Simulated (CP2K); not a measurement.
# GFN2-xTB run of C4H6B+ (SMILES BC[c+]1cc1)

What is the energy change on altering one bond length of C4H6B+ at GFN2-xTB? 

The results are computed with CP2K 2026.2.

2 further runs of the same task are left out: 2 set aside as unsound or not needed.

## (1) The molecule

The species is C4H6B+ (11 atoms), meant as a singlet with charge +1. As SMILES, `BC[c+]1cc1`. The shape is that of a GFN2-xTB optimisation. This is one conformer, not always the lowest.

Bond lengths: B1–C2 1.608 Å, C2–C3 1.412 Å, C3–C4 1.401 Å, C3–C5 1.401 Å, C4–C5 1.358 Å, B1–H6 1.161 Å, B1–H7 1.164 Å, C2–H8 1.096 Å, C2–H9 1.090 Å, C4–H10 1.067 Å, C5–H11 1.068 Å. Some angles: B1–C2–C3 111.0°, C2–C3–C4 150.8°, C2–C3–C5 151.0°, C4–C3–C5 58.0°, C3–C4–C5 61.0°, C3–C5–C4 61.0°, B1–C2–H8 101.1°, B1–C2–H9 109.7°, C3–C2–H8 112.0°, C3–C2–H9 112.7°.

## (2) The energy at GFN2-xTB

molecule.pdb reads:

```
HETATM    1 B    MOL A   1      -1.734   0.240   0.518  1.00  0.00           B
HETATM    2 C    MOL A   1      -0.265  -0.255   0.947  1.00  0.00           C
HETATM    3 C    MOL A   1       0.649  -0.108  -0.119  1.00  0.00           C
HETATM    4 C    MOL A   1       1.625   0.632  -0.800  1.00  0.00           C
HETATM    5 C    MOL A   1       1.170  -0.522  -1.352  1.00  0.00           C
HETATM    6 H    MOL A   1      -2.507   0.340   1.379  1.00  0.00           H
HETATM    7 H    MOL A   1      -1.996   0.456  -0.595  1.00  0.00           H
HETATM    8 H    MOL A   1      -0.457  -1.308   1.181  1.00  0.00           H
HETATM    9 H    MOL A   1       0.052   0.271   1.848  1.00  0.00           H
HETATM   10 H    MOL A   1       2.267   1.483  -0.854  1.00  0.00           H
HETATM   11 H    MOL A   1       1.196  -1.228  -2.153  1.00  0.00           H
END
```

run.inp reads:

```
&GLOBAL
    PROJECT_NAME run
    RUN_TYPE ENERGY
    PRINT_LEVEL MEDIUM
&END GLOBAL

&FORCE_EVAL
    METHOD QS
    &DFT
        CHARGE 1
        MULTIPLICITY 1
        &QS
            METHOD XTB
            EPS_DEFAULT 1.0E-10
            &XTB
                GFN_TYPE TBLITE
                &TBLITE
                    METHOD GFN2
                &END TBLITE
                CHECK_ATOMIC_CHARGES F
            &END XTB
        &END QS
        &POISSON
            PERIODIC NONE
            POISSON_SOLVER ANALYTIC
        &END POISSON
        &SCF
            SCF_GUESS ATOMIC
            EPS_SCF 1.0E-06
            MAX_SCF 150
            ADDED_MOS 8
            &DIAGONALIZATION
                ALGORITHM STANDARD
            &END DIAGONALIZATION
            &MIXING
                METHOD DIRECT_P_MIXING
                ALPHA 0.4
            &END MIXING
            &SMEAR ON
                METHOD FERMI_DIRAC
                ELECTRONIC_TEMPERATURE [K] 300
            &END SMEAR
        &END SCF
        &PRINT
            &MOMENTS
                PERIODIC F
                REFERENCE COM
                MAX_MOMENT 1
            &END MOMENTS
            &MO ON
                ENERGIES T
                OCCUPATION_NUMBERS T
                NDIGITS 6
                &EACH
                    QS_SCF 0
                &END EACH
                ADD_LAST NUMERIC
            &END MO
            &HIRSHFELD OFF
            &END HIRSHFELD
        &END PRINT
    &END DFT
    &SUBSYS
        &CELL
            ABC [angstrom] 20.8 18.8 20
            PERIODIC NONE
        &END CELL
        &TOPOLOGY
            COORD_FILE_NAME molecule.pdb
            COORD_FILE_FORMAT PDB
            CONN_FILE_FORMAT OFF
            &CENTER_COORDINATES
            &END CENTER_COORDINATES
        &END TOPOLOGY
    &END SUBSYS
&END FORCE_EVAL
```

Command:

```bash
$ OMP_NUM_THREADS=1 cp2k.psmp run.inp > run.out
```

What it wrote:

```text
CP2K| version string:                                       CP2K version 2026.2
[...]
 GLOBAL| Method name                                                        CP2K
[...]
 GLOBAL| Run type                                                         ENERGY
[...]
                             - Atoms:                                         11
[...]
                             - Spherical basis functions:                     26
[...]
 Number of electrons:                                                         24
[...]
  *** SCF run converged in    15 steps ***
[...]
  Fermi energy:                                                -0.51989132504851
[...]
 TB_DIPOLE| Moment [Debye]          0.42707552      -0.18293173      -0.08468294
 TB_DIPOLE| Derivative [a.u.]       0.00000000       0.00000000       0.00000000
[...]
 ENERGY| Total FORCE_EVAL ( QS ) energy [hartree]            -12.286998740422142
[...]
```

Run time: 0.46 s. Hardware: 1 thread of Arm Neoverse N1, shared host; peak memory 0.14 GiB.

## (3) The distorted shape at the same level

molecule.pdb reads:

```
HETATM    1 B    MOL A   1      -1.715   0.345   0.495  1.00  0.00           B
HETATM    2 C    MOL A   1      -0.245  -0.150   0.923  1.00  0.00           C
HETATM    3 C    MOL A   1       0.669  -0.003  -0.142  1.00  0.00           C
HETATM    4 C    MOL A   1       1.644   0.737  -0.823  1.00  0.00           C
HETATM    5 C    MOL A   1       1.189  -0.417  -1.376  1.00  0.00           C
HETATM    6 H    MOL A   1      -2.488   0.446   1.355  1.00  0.00           H
HETATM    7 H    MOL A   1      -1.977   0.561  -0.618  1.00  0.00           H
HETATM    8 H    MOL A   1      -0.457  -1.308   1.181  1.00  0.00           H
HETATM    9 H    MOL A   1       0.071   0.377   1.824  1.00  0.00           H
HETATM   10 H    MOL A   1       2.287   1.588  -0.877  1.00  0.00           H
HETATM   11 H    MOL A   1       1.216  -1.123  -2.176  1.00  0.00           H
END
```

mol.inp reads:

```
&FORCE_EVAL
 METHOD Quickstep
 &DFT
  CHARGE 1
  ! Quickstep
  &QS
   METHOD XTB
   EPS_DEFAULT 1.0E-10
   &XTB
    GFN_TYPE TBLITE
    &TBLITE
     METHOD GFN2
    &END TBLITE
    CHECK_ATOMIC_CHARGES F
   &END XTB
  &END QS
  &POISSON
   PERIODIC NONE
   POISSON_SOLVER ANALYTIC
  &END POISSON
  ! SCF settings
  &SCF
   SCF_GUESS ATOMIC
   EPS_SCF 1.0E-06
   MAX_SCF 150
   ADDED_MOS 8
   &DIAGONALIZATION
    ALGORITHM STANDARD
   &END DIAGONALIZATION
   &MIXING
    METHOD DIRECT_P_MIXING
    ALPHA 0.4
   &END MIXING
   &SMEAR ON
    METHOD FERMI_DIRAC
    ELECTRONIC_TEMPERATURE [K] 300
   &END SMEAR
  &END SCF
  &PRINT
   &MOMENTS
    PERIODIC F
    REFERENCE COM
    MAX_MOMENT 1
   &END MOMENTS
   &MO ON
    ENERGIES T
    OCCUPATION_NUMBERS T
    NDIGITS 6
    &EACH
     QS_SCF 0
    &END EACH
    ADD_LAST NUMERIC
   &END MO
   &HIRSHFELD OFF
   &END HIRSHFELD
  &END PRINT
 &END DFT
 ! atoms, cell and kinds
 &SUBSYS
  ! box in angstrom
  &CELL
   ABC 20.8 18.9 20
   PERIODIC NONE
  &END CELL
  &TOPOLOGY
   COORD_FILE_NAME molecule.pdb
   COORD_FILE_FORMAT PDB
   CONN_FILE_FORMAT OFF
   &CENTER_COORDINATES
   &END CENTER_COORDINATES
  &END TOPOLOGY
 &END SUBSYS
&END FORCE_EVAL
&GLOBAL
 PROJECT_NAME mol
 RUN_TYPE ENERGY
 PRINT_LEVEL MEDIUM
&END GLOBAL
```

Command:

```bash
$ OMP_NUM_THREADS=1 cp2k.psmp mol.inp > mol.out
```

What it wrote:

```text
CP2K| version string:                                       CP2K version 2026.2
[...]
 GLOBAL| Method name                                                        CP2K
[...]
 GLOBAL| Run type                                                         ENERGY
[...]
                             - Atoms:                                         11
[...]
                             - Spherical basis functions:                     26
[...]
 Number of electrons:                                                         24
[...]
  *** SCF run converged in    15 steps ***
[...]
  Fermi energy:                                                -0.51955289337673
[...]
 TB_DIPOLE| Moment [Debye]          0.45057682      -0.24707104      -0.05030458
 TB_DIPOLE| Derivative [a.u.]       0.00000000       0.00000000       0.00000000
[...]
 ENERGY| Total FORCE_EVAL ( QS ) energy [hartree]            -12.281767809364819
[...]
```

Run time: 0.46 s. Hardware: 1 thread of Arm Neoverse N1, shared host; peak memory 0.14 GiB.

## (4) Outcome

Level: GFN2-xTB.

```
                                                         quantity         value
                                        first shape: total energy  -12.28700 Eh
                                         first shape: HOMO energy     -16.73 eV
                                         first shape: LUMO energy     -13.25 eV
                                       first shape: HOMO–LUMO gap       3.48 eV
                                    distorted shape: total energy  -12.28177 Eh
                                     distorted shape: HOMO energy     -16.68 eV
                                     distorted shape: LUMO energy     -13.24 eV
                                   distorted shape: HOMO–LUMO gap       3.44 eV
energy change with the C2–H8 bond stretched from 1.096 to 1.205 Å      0.142 eV
```

With the C2–H8 bond stretched from 1.096 to 1.205 Å the energy rises by 0.14 eV (13.7 kJ/mol). 
